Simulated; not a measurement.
# LaSeCl: the cost of one run

Method: DFT PBE+D3(BJ), scalar-relativistic, plane waves, PAW.

### 1 The structure to begin with

It takes space group P3m1 (No. 156, trigonal). The conventional cell has a = 4.082 Å, b = 4.082 Å, c = 32.000 Å, α = 90.00°, β = 90.00°, γ = 120.00°. La (site symmetry 3m) has 3 Se at 3.01 Å and 3 Cl at 3.01 Å as nearest neighbours. Se (site symmetry 3m) is surrounded by 3 La at 3.01 Å. Cl (site symmetry 3m) has 3 La at 3.01 Å as nearest neighbours.

Coordinates:

```cif
data_structure
_symmetry_space_group_name_H-M 'P 1'
_symmetry_Int_Tables_number 1
_cell_length_a 4.0817
_cell_length_b 4.0817
_cell_length_c 32.0000
_cell_angle_alpha 90.000
_cell_angle_beta 90.000
_cell_angle_gamma 120.000
_cell_volume 461.71
loop_
_atom_site_label
_atom_site_type_symbol
_atom_site_fract_x
_atom_site_fract_y
_atom_site_fract_z
_atom_site_occupancy
La1 La 0.00000 0.00000 0.50000 1
Se1 Se 0.33333 0.66667 0.55867 1
Cl1 Cl 0.33333 0.66667 0.44133 1
```

### 2 Quick check of gap and forces

The sheet is isolated along c: the input cuts the Coulomb interaction between periodic copies.

Input file input.yaml:

```yaml
crystal:
  lattice:
    - [4.08174624, 0.0, 0.0]
    - [-2.04087312, 3.5348959356, 0.0]
    - [0.0, 0.0, 32.0]
  atoms:
    - { symbol: La, position: [0.0, 0.0, 0.5] }
    - { symbol: Se, position: [0.3333333333, 0.6666666667, 0.5586658989] }
    - { symbol: Cl, position: [0.3333333333, 0.6666666667, 0.4413341011] }
  periodic: [true, true, false]
basis:
  ecutwfc: 420
kpoints:
  mp_grid: { grid: [6, 6, 1] }
hamiltonian:
  xc: pbe
  dispersion: d3bj
scf:
  occupations: { method: gaussian, width: 0.1 }
output:
  forces: true
  stress: true
  eigenvalues: true
```

Command:

```bash
$ dft run input.yaml --threads 2 --pin off --max-ram 5632MiB --backend cpu --events-out ev --progress --plain --runs-dir out
```

**Question.** How long does this run take on 2 threads of Arm Neoverse V1, shared host, and how much memory does it need?

About 3.8 s, with a peak of 0.57 GiB.
